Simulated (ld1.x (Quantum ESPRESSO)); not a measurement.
# A PAW potential for vanadium, from input to tests

Do these settings give a usable potential? It is generated, then checked for transferability, scattering, ghosts and hardness.

Program: ld1.x (Quantum ESPRESSO) 7.5. Reference atom: LDA (PZ), scalar-relativistic, spherical and spin-unpolarised. All values are calculated.

### 1 The atom and the settings

Typed settings, in words:

| Quantity | Value |
| --- | --- |
| element | vanadium (V, Z = 23) |
| type | PAW |
| frozen core | [Ar] |
| valence charge | 5 |
| reference configuration | 3d3 4s2 4p0 |
| partial waves | 4s (bound): rcut 2.40, rcutus 3.25 bohr; 4s channel at 0.25 Ry: rcut 2.40, rcutus 3.25 bohr; 4p (bound, empty): rcut 3.70, rcutus 3.90 bohr; 4p channel at 0.5 Ry: rcut 3.70, rcutus 3.90 bohr; 3d (bound): rcut 1.25, rcutus 1.45 bohr; 3d channel at -0.05 Ry: rcut 1.25, rcutus 1.45 bohr; 4f channel at -0.1 Ry: rcut 3.00, rcutus 3.80 bohr; 4f channel at 1.65 Ry: rcut 3.00, rcutus 3.80 bohr |
| local potential | all-electron potential smoothed inside 1.65 bohr (lloc = -1) |
| core correction | Bessel-smoothed model core inside 1.50 bohr |
| augmentation charge | PSQ, inside the norm-conserving radii |

### 2 Generating the potential

V.in reads:

```
 &input
   title='V', zed=23., rel=1, dft='PZ', iswitch=3,
   config='[Ar] 3d3 4s2 4p0 4f-2',
   nld=4, rlderiv=4.25, eminld=-2.0, emaxld=5.0, deld=0.02
 /
 &inputp
   pseudotype=3, lpaw=.true., tm=.true., lloc=-1, rcloc=1.65,
   nlcc=.true., new_core_ps=.true., rcore=1.50,
   which_augfun='PSQ', rmatch_augfun_nc=.true.,
   file_pseudopw='V.UPF', file_wfcaegen='ae.wfc', file_wfcncgen='nc.wfc', file_beta='beta', file_chi='chi', file_wfcusgen='us.wfc'
 /
8
4S  1  0   2.00   0.00  2.40  3.25  0.0
4S  1  0   0.00   0.25  2.40  3.25  0.0
4P  2  1   0.00   0.00  3.70  3.90  0.0
4P  2  1   0.00   0.50  3.70  3.90  0.0
3D  3  2   3.00   0.00  1.25  1.45  0.0
3D  3  2   0.00  -0.05  1.25  1.45  0.0
4F  4  3  -2.00  -0.10  3.00  3.80  0.0
4F  4  3  -2.00   1.65  3.00  3.80  0.0
 &test
   configts(1)='3d3 4s2 4p0'
 /
```

Command:

```bash
ld1.x < V.in > V.out
```

Output in V.out (without the banner and most projector matrices):

```text
     Program LD1 v.7.5
     --------------------------- All-electron run ----------------------------

     V
     scalar relativistic calculation

     atomic number is 23.00
     dft =PZ   lsd =0 sic =0 latt =0  beta=0.20 tr2=1.0E-14
     Exchange-correlation= PZ
                           (   1   1   0   0   0   0   0)
     mesh =1181 r(mesh) = 100.93793 a.u. xmin = -7.00 dx = 0.01250
     1 Ry =  13.60569312 eV, c = 137.03599908

     n l     nl                  e(Ry)          e(Ha)          e(eV)
     1 0     1S 1( 2.00)      -393.3037      -196.6518     -5351.1689
     2 0     2S 1( 2.00)       -44.1790       -22.0895      -601.0860
     2 1     2P 1( 6.00)       -36.9577       -18.4788      -502.8345
     3 0     3S 1( 2.00)        -5.1322        -2.5661       -69.8273
     3 1     3P 1( 6.00)        -3.2306        -1.6153       -43.9546
     3 2     3D 1( 3.00)        -0.3954        -0.1977        -5.3801
     4 0     4S 1( 2.00)        -0.3567        -0.1783        -4.8529
     4 1     4P 1( 0.00)        -0.1125        -0.0562        -1.5301

     final scf error:  4.8E-16 reached in  27 iterations

     Etot =   -1894.116398 Ry,    -947.058199 Ha,  -25770.766454 eV

     Ekin =    1910.647897 Ry,     955.323949 Ha,   25995.688953 eV
     Encl =   -4512.265327 Ry,   -2256.132663 Ha,  -61392.497328 eV
     Eh   =     793.743503 Ry,     396.871751 Ha,   10799.430514 eV
     Exc  =     -86.242471 Ry,     -43.121235 Ha,   -1173.388593 eV

     normalization and overlap integrals

     s(1S/1S) =  1.000000  <r> =   0.0666  <r2> =    0.0060  r(max) =   0.0435
     s(2S/2S) =  1.000000  <r> =   0.3091  <r2> =    0.1129  r(max) =   0.2565
     s(2P/2P) =  1.000000  <r> =   0.2745  <r2> =    0.0929  r(max) =   0.2074
     s(3S/3S) =  1.000000  <r> =   0.9504  <r2> =    1.0435  r(max) =   0.8204
     s(3P/3P) =  1.000000  <r> =   1.0180  <r2> =    1.2241  r(max) =   0.8411
     s(3D/3D) =  1.000000  <r> =   1.4464  <r2> =    2.8383  r(max) =   0.8843
     s(4S/4S) =  1.000000  <r> =   3.3220  <r2> =   12.7668  r(max) =   2.7237
     s(4P/4P) =  1.000000  <r> =   4.6184  <r2> =   25.2147  r(max) =   3.6310

     ------------------------ End of All-electron run ------------------------

     --------------------- Generating PAW atomic setup --------------------

      Generating local potential from pseudized AE potential:
      Matching radius rcloc =   1.6500

      Local pseudo, rcloc= 1.632 Estimated cut-off energy=     9.26 Ry

      Computing core charge for nlcc:

       r > 1.51 : true rho core
      Core charge pseudized with two Bessel functions
      Integrated core pseudo-charge :   8.65
      Wfc-us  4S rcutus= 3.285  Estimated cut-off energy=     4.35 Ry
      Wfc-us  4S rcutus= 3.285  Estimated cut-off energy=     6.05 Ry
      Wfc-us  4P rcutus= 3.914  Estimated cut-off energy=     4.94 Ry
      Wfc-us  4P rcutus= 3.914  Estimated cut-off energy=     7.11 Ry
      Wfc-us  3D rcutus= 1.440  Estimated cut-off energy=    54.98 Ry
      Wfc-us  3D rcutus= 1.440  Estimated cut-off energy=    56.53 Ry
      Wfc-us  4F rcutus= 3.817  Estimated cut-off energy=     9.43 Ry
      Wfc-us  4F rcutus= 3.817  Estimated cut-off energy=    11.97 Ry

     Required augmentation: PSQ   radius:    3.900000
      Problem with multipole  8  3:  8  3 l3=  6      0.0000407

     Q pseudized with Bessel functions
     Expected ecutrho=     296.5868 due to l1=  2   l2=  2

     Estimated PAW energy =  -93.038303 Ryd

     The PAW screened D coefficients
     1.25242     1.10919     0.00000     0.00000     0.00000     0.00000
     0.00000     0.00000
     1.10919     0.99013     0.00000     0.00000     0.00000     0.00000
     0.00000     0.00000
     0.00000     0.00000     0.18630     0.21401     0.00000     0.00000
     0.00000     0.00000
     0.00000     0.00000     0.21401     0.25327     0.00000     0.00000
     0.00000     0.00000
     0.00000     0.00000     0.00000     0.00000    -1.48248    -0.95876
     0.00000     0.00000
     0.00000     0.00000     0.00000     0.00000    -0.95876    -0.61855
     0.00000     0.00000
     0.00000     0.00000     0.00000     0.00000     0.00000     0.00000
    -0.00010    -0.00533
     0.00000     0.00000     0.00000     0.00000     0.00000     0.00000
    -0.00533     0.02571

     The PAW descreened D coefficients (US)
     0.36187     0.28198     0.00000     0.00000     0.00000     0.00000
     0.00000     0.00000
     0.28198     0.21796     0.00000     0.00000     0.00000     0.00000
     0.00000     0.00000
     0.00000     0.00000     0.13430     0.03620     0.00000     0.00000
     0.00000     0.00000
     0.00000     0.00000     0.03620     0.00378     0.00000     0.00000
     0.00000     0.00000
     0.00000     0.00000     0.00000     0.00000     1.02033     1.37046
     0.00000     0.00000
     0.00000     0.00000     0.00000     0.00000     1.37046     0.10789
     0.00000     0.00000
     0.00000     0.00000     0.00000     0.00000     0.00000     0.00000
    -0.00096     0.00779
     0.00000     0.00000     0.00000     0.00000     0.00000     0.00000
     0.00779    -0.07839

     ------------------- End of pseudopotential generation -------------------

     [... the all-electron block is printed once more ...]


     Computing logarithmic derivative in   4.24514
     Computing logarithmic derivative in   4.24514
     Computing the partial wave expansion
     R is outside the sphere for l=    0 j= 0.00
     R is outside the sphere for l=    0 j= 0.00
     R is outside the sphere for l=    1 j= 0.00
     R is outside the sphere for l=    1 j= 0.00
     R is outside the sphere for l=    2 j= 0.00
     R is outside the sphere for l=    2 j= 0.00
     R is outside the sphere for l=    3 j= 0.00
     R is outside the sphere for l=    3 j= 0.00

     ---------------------- Testing the pseudopotential ----------------------

     V
     scalar relativistic calculation

     atomic number is 23.00   valence charge is  5.00
     dft = SLA  PZ   NOGX NOGC   lsd =0 sic =0 latt =0  beta=0.20 tr2=1.0E-14
     mesh =1181 r(mesh) = 100.93793 xmin = -7.00 dx = 0.01250

     n l     nl             e AE (Ry)        e PS (Ry)    De AE-PS (Ry)
     3 2     3D   1( 3.00)       -0.39543       -0.39543        0.00000
     1 0     4S   1( 2.00)       -0.35668       -0.35668        0.00000
     2 1     4P   1( 0.00)       -0.11246       -0.11246        0.00000

     eps = 1.9E-15  iter =  8

     Etot =   -1894.116398 Ry,    -947.058199 Ha,  -25770.766454 eV
     Etotps =   -93.038308 Ry,     -46.519154 Ha,   -1265.850669 eV

     Ekin =      30.877489 Ry,      15.438745 Ha,     420.109645 eV
     Encl =     -48.732267 Ry,     -24.366134 Ha,    -663.036274 eV
     Ehrt =      11.058938 Ry,       5.529469 Ha,     150.464520 eV
     Ecxc =     -86.242468 Ry,     -43.121234 Ha,   -1173.388559 eV
     (Ecc =     -12.593245 Ry,      -6.296623 Ha,    -171.339830 eV)

     ---------------------- End of pseudopotential test ----------------------
```

Wall time 2.5 s (1 thread, shared host). This counts the later configuration tests of the new file too.

Partial waves on a coarse radial grid (AE all-electron, PS pseudo):

```tsv
r (bohr)	3d AE	3d PS	4p AE	4p PS
0.195	0.1659	0.0213	0.1040	0.0052
0.390	0.4896	0.1454	-0.0436	0.0206
0.585	0.7099	0.3761	-0.1646	0.0453
0.780	0.8012	0.6144	-0.1863	0.0779
0.975	0.8061	0.7516	-0.1392	0.1170
1.170	0.7659	0.7623	-0.0596	0.1604
1.365	0.7060	0.7061	0.0297	0.2062
1.560	0.6399	0.6399	0.1165	0.2523
1.755	0.5744	0.5744	0.1952	0.2969
1.950	0.5129	0.5129	0.2637	0.3384
2.145	0.4565	0.4565	0.3216	0.3756
2.340	0.4057	0.4057	0.3693	0.4076
2.535	0.3602	0.3602	0.4077	0.4341
2.730	0.3196	0.3196	0.4376	0.4551
2.925	0.2835	0.2835	0.4599	0.4708
3.120	0.2513	0.2513	0.4757	0.4817
3.315	0.2228	0.2228	0.4856	0.4884
3.510	0.1974	0.1974	0.4905	0.4915
3.705	0.1749	0.1749	0.4912	0.4913
3.900	0.1549	0.1549	0.4881	0.4881
4.095	0.1371	0.1371	0.4820	0.4820
4.290	0.1214	0.1214	0.4734	0.4734
4.485	0.1074	0.1074	0.4627	0.4627
4.680	0.0950	0.0950	0.4503	0.4503
4.875	0.0840	0.0840	0.4365	0.4365
5.070	0.0743	0.0743	0.4218	0.4218
```

### 3 Testing the new file in other configurations

V.test.in reads:

```
 &input
   title='V', zed=23., rel=1, dft='PZ', iswitch=2,
   config='[Ar] 3d3 4s2 4p0 4f-2'
 /
 &test
   file_pseudo='V.UPF', nconf=10,
   configts(1)='3d3 4s2 4p0',
   configts(2)='3d3 4s1 4p0',
   configts(3)='3d3 4s0 4p0',
   configts(4)='3d2 4s0 4p0',
   configts(5)='3d3 4s1.5 4p0',
   configts(6)='3d3 4s1 4p1',
   configts(7)='3d2 4s2 4p0',
   configts(8)='3d4 4s1 4p0',
   configts(9)='3d3 4s2 4p0', lsdts(9)=1,
   configts(10)='3d3 4s1 4p0', lsdts(10)=1
 /
```

Command:

```bash
ld1.x < V.test.in > V.test.out
```

V.test.out, the pseudopotential blocks:

```text
     ---------------------- Testing the pseudopotential ----------------------

     V
     scalar relativistic calculation

     atomic number is 23.00   valence charge is  5.00
     dft =SLA  PZ   NOGX NOGC   lsd =0 sic =0 latt =0  beta=0.20 tr2=1.0E-14
     mesh =1181 r(mesh) = 100.93793 xmin = -7.00 dx = 0.01250

     n l     nl             e AE (Ry)        e PS (Ry)    De AE-PS (Ry)
     3 2     3D   1( 3.00)       -0.39543       -0.39543        0.00000
     1 0     4S   1( 2.00)       -0.35668       -0.35668        0.00000
     2 1     4P   1( 0.00)       -0.11246       -0.11246        0.00000

     eps = 1.9E-15  iter =  8

     Etot =   -1894.116398 Ry,    -947.058199 Ha,  -25770.766454 eV
     Etotps =   -93.038308 Ry,     -46.519154 Ha,   -1265.850669 eV

     Ekin =      30.877489 Ry,      15.438745 Ha,     420.109645 eV
     Encl =     -48.732267 Ry,     -24.366134 Ha,    -663.036274 eV
     Ehrt =      11.058938 Ry,       5.529469 Ha,     150.464520 eV
     Ecxc =     -86.242468 Ry,     -43.121234 Ha,   -1173.388559 eV
     (Ecc =     -12.593245 Ry,      -6.296623 Ha,    -171.339830 eV)

     ---------------------- End of pseudopotential test ----------------------

     ---------------------- Testing the pseudopotential ----------------------

     V
     [...]
     n l     nl             e AE (Ry)        e PS (Ry)    De AE-PS (Ry)
     3 2     3D   1( 3.00)       -0.94936       -0.94992        0.00056
     1 0     4S   1( 1.00)       -0.82069       -0.82102        0.00034
     2 1     4P   1( 0.00)       -0.51586       -0.51618        0.00032

     eps = 9.6E-15  iter = 22

     Etot =   -1893.532739 Ry,    -946.766369 Ha,  -25762.825365 eV
     Etotps =   -92.454442 Ry,     -46.227221 Ha,   -1257.906767 eV
     dEtot_ae =       0.583659 Ry
     dEtot_ps =       0.583866 Ry,   Delta E=      -0.000207 Ry

     [...]
     ---------------------- End of pseudopotential test ----------------------

     ---------------------- Testing the pseudopotential ----------------------

     V
     [...]
     n l     nl             e AE (Ry)        e PS (Ry)    De AE-PS (Ry)
     3 2     3D   1( 3.00)       -1.58646       -1.58936        0.00290
     1 0     4S   1( 0.00)       -1.31493       -1.31509        0.00016
     2 1     4P   1( 0.00)       -0.95100       -0.95230        0.00130

     eps = 2.1E-16  iter = 16

     Etot =   -1892.463673 Ry,    -946.231837 Ha,  -25748.279986 eV
     Etotps =   -91.384736 Ry,     -45.692368 Ha,   -1243.352672 eV
     dEtot_ae =       1.652725 Ry
     dEtot_ps =       1.653572 Ry,   Delta E=      -0.000847 Ry

     [...]
     ---------------------- End of pseudopotential test ----------------------

     ---------------------- Testing the pseudopotential ----------------------

     V
     [...]
     n l     nl             e AE (Ry)        e PS (Ry)    De AE-PS (Ry)
     3 2     3D   1( 2.00)       -2.73507       -2.82360        0.08853  !
     1 0     4S   1( 0.00)       -2.03454       -2.05164        0.01710  !
     2 1     4P   1( 0.00)       -1.59207       -1.65192        0.05985  !

     eps = 5.3E-16  iter = 12

     Etot =   -1890.320566 Ry,    -945.160283 Ha,  -25719.121524 eV
     Etotps =   -89.202280 Ry,     -44.601140 Ha,   -1213.658846 eV
     dEtot_ae =       3.795832 Ry
     dEtot_ps =       3.836028 Ry,   Delta E=      -0.040196 Ry

     [...]
     ---------------------- End of pseudopotential test ----------------------

     ---------------------- Testing the pseudopotential ----------------------

     V
     [...]
     n l     nl             e AE (Ry)        e PS (Ry)    De AE-PS (Ry)
     3 2     3D   1( 3.00)       -0.66007       -0.66012        0.00005
     1 0     4S   1( 1.50)       -0.58122       -0.58133        0.00011
     2 1     4P   1( 0.00)       -0.30525       -0.30538        0.00013

     eps = 1.8E-15  iter = 21

     Etot =   -1893.882671 Ry,    -946.941335 Ha,  -25767.586426 eV
     Etotps =   -92.804521 Ry,     -46.402260 Ha,   -1262.669830 eV
     dEtot_ae =       0.233728 Ry
     dEtot_ps =       0.233787 Ry,   Delta E=      -0.000060 Ry

     [...]
     ---------------------- End of pseudopotential test ----------------------

     ---------------------- Testing the pseudopotential ----------------------

     V
     [...]
     n l     nl             e AE (Ry)        e PS (Ry)    De AE-PS (Ry)
     3 2     3D   1( 3.00)       -0.49350       -0.49464        0.00114
     1 0     4S   1( 1.00)       -0.41904       -0.41903       -0.00001
     2 1     4P   1( 1.00)       -0.16168       -0.16180        0.00012

     eps = 9.4E-15  iter = 24

     Etot =   -1893.865874 Ry,    -946.932937 Ha,  -25767.357893 eV
     Etotps =   -92.787793 Ry,     -46.393897 Ha,   -1262.442238 eV
     dEtot_ae =       0.250525 Ry
     dEtot_ps =       0.250515 Ry,   Delta E=       0.000010 Ry

     [...]
     ---------------------- End of pseudopotential test ----------------------

     ---------------------- Testing the pseudopotential ----------------------

     V
     [...]
     n l     nl             e AE (Ry)        e PS (Ry)    De AE-PS (Ry)
     3 2     3D   1( 2.00)       -1.29898       -1.36717        0.06819  !
     1 0     4S   1( 2.00)       -0.93414       -0.93721        0.00307
     2 1     4P   1( 0.00)       -0.59579       -0.60418        0.00839  !

     eps = 8.4E-15  iter = 20

     Etot =   -1893.291882 Ry,    -946.645941 Ha,  -25759.548341 eV
     Etotps =   -92.190948 Ry,     -46.095474 Ha,   -1254.321744 eV
     dEtot_ae =       0.824516 Ry
     dEtot_ps =       0.847360 Ry,   Delta E=      -0.022844 Ry

     [...]
     ---------------------- End of pseudopotential test ----------------------
```

3 tests gave no usable energy difference (3d4 4s1 4p0); the test run stopped with "negative rho".

Excitation and ionisation energies from 3d3 4s2 4p0, with the error of the potential. The frozen-core shift comes from a second all-electron run, not shown, with the core orbitals held at their reference shape; it is that run's ΔE less the relaxed one.

| valence configuration | charge | ΔE all-electron (eV) | error AE − PS (meV) | frozen-core shift (meV) |
| --- | --- | --- | --- | --- |
| 3d3 4s1 4p0 | +1 | 7.941 | -2.8 | +1.8 |
| 3d3 4s0 4p0 | +2 | 22.486 | -12 | +12 |
| 3d2 4s0 4p0 | +3 | 51.645 | -547 | +541 |
| 3d3 4s1.5 4p0 | +0.5 | 3.180 | -0.8 | +0.5 |
| 3d3 4s1 4p1 | 0 | 3.409 | +0.1 | +0.6 |
| 3d2 4s2 4p0 | +1 | 11.218 | -311 | +256 |

### 4 Logarithmic derivatives

Taken from the files of the generation run. The phase is arctan(r·u′/u) with u = r·R, unwrapped, with energies in Ry. A pole is an energy at which the radial function vanishes at the test radius. The pseudo phase is shifted by a multiple of π to meet the all-electron one at the reference energy. Levels narrower than the energy grid can be missing from the poles. The last column is the largest difference on the grid between −1 and +1 Ry.

| channel | radius (bohr) | reference (Ry) | poles AE | poles PS | window around the reference with phases within 0.05 rad (Ry) | largest difference near zero (rad) |
| --- | --- | --- | --- | --- | --- | --- |
| s | 4.25 | -0.36 | -0.05, 2.63 | -0.05, 2.61 | below 3.8 | 0.000 |
| p | 4.25 | -0.11 | 0.44, 3.19 | 0.44, 2.26, 3.92 | below 1.3 | 0.001 |
| d | 4.25 | -0.40 | -0.37, 1.34, 4.14 | -0.37, 1.34, 4.17 | the whole range | 0.000 |
| f | 4.25 | -0.10 | 1.79, 4.37 | 1.79, 4.36 | the whole range | 0.000 |

Phases (rad) along the scan:

```tsv
E (Ry)	p AE	p PS	d AE	d PS
-2.00	1.393	1.392	1.405	1.405
-1.52	1.361	1.361	1.381	1.381
-1.04	1.302	1.302	1.341	1.341
-0.56	1.136	1.136	1.222	1.222
-0.08	-0.621	-0.621	-1.950	-1.950
0.40	-1.552	-1.552	-2.941	-2.942
0.88	-1.738	-1.739	-4.496	-4.496
1.36	-2.094	-2.149	-4.718	-4.718
1.84	-4.120	-4.376	-4.851	-4.851
2.32	-4.554	-4.749	-5.170	-5.166
2.80	-4.662	-7.288	-7.327	-7.316
3.28	-4.723	-7.754	-7.713	-7.710
3.76	-4.776	-7.835	-7.809	-7.806
4.24	-4.848	-7.888	-7.864	-7.862
4.72	-5.036	-7.950	-7.915	-7.910
```

### 5 Plane-wave convergence, by spherical Bessel functions

This step uses the generator's waves and projectors in a separate script. Basis: spherical Bessel functions vanishing at 20 bohr, q² up to the cutoff; potential fixed at the reference.

All-electron valence levels (Ry): 4s -0.3567, 4p -0.1125, 3d -0.3954. The lowest levels of each channel (Ry) by cutoff; the last column sums, over occupied levels, occupation times the distance from the level at 400 Ry. A positive value at high cutoff is not a bound level.

```tsv
cutoff (Ry)	s #1	s #2	p #1	d #1	f #1	Σ f·Δε (mRy)
8	-0.3567	0.0046	-0.1124	0.0428	0.1083	1314.9
12	-2.0750	-0.3567	-0.1124	0.0352	0.1083	1291.9
21	-3.3615	-0.3567	-0.1124	-0.1346	0.1083	782.7
30	-3.5315	-0.3567	-0.1125	-0.3129	0.1083	247.6
45	-3.5644	-0.3567	-0.1125	-0.3921	0.1083	10.0
55	-3.5657	-0.3567	-0.1125	-0.3948	0.1083	2.0
80	-3.5658	-0.3567	-0.1125	-0.3953	0.1083	0.5
100	-3.5659	-0.3567	-0.1125	-0.3954	0.1083	0.2
400	-3.5659	-0.3567	-0.1125	-0.3955	0.1083	0.0
```

The sum stays within 10 mRy from 45 Ry and within 1 mRy from 80 Ry. The sum leaves out empty levels, which can need more. Ghost test: ghost state, bound below the all-electron valence or empty levels of the same l: s at -48.5 eV.

### 6 Outcome

```
                                                quantity                                         value
               cutoffs for 10 and 1 mRy, occupied levels                               45 Ry and 80 Ry
                                            bound ghosts                                s at -48.52 eV
                            largest test error (AE − PS)  -547 meV, for 3d2 4s0 4p0 (3 tests unsolved)
largest phase difference near zero energy, channels read                                     0.001 rad
         lowest eigenvalue of the overlap (Bessel basis)                                     0.159 (s)
               density cutoff estimated by the generator                                        297 Ry
```

In words: A bound ghost (s) makes it unfit for use: electrons can fall into a state that the atom doesn't have. By total energies transferability is poor: the largest error is 547 meV on 51.6 eV, for 3d2 4s0 4p0. That test lies far up in energy; among those under 40 eV, nearer to bonding, the largest error is 311 meV. Freezing the core accounts for most of it. The test run broke off, so later configurations gave nothing; the verdict rests on few tests. It counts as of middling hardness, with 45 Ry needed at the looser tolerance. The slowest occupied level is 3d: taken alone it needs 50 Ry to come within 1 mRy, against 6 Ry or less for 4s. Near zero energy the phases of the channels with partial waves agree within 0.001 rad. These are tests on the free atom; a crystal test is still owed.
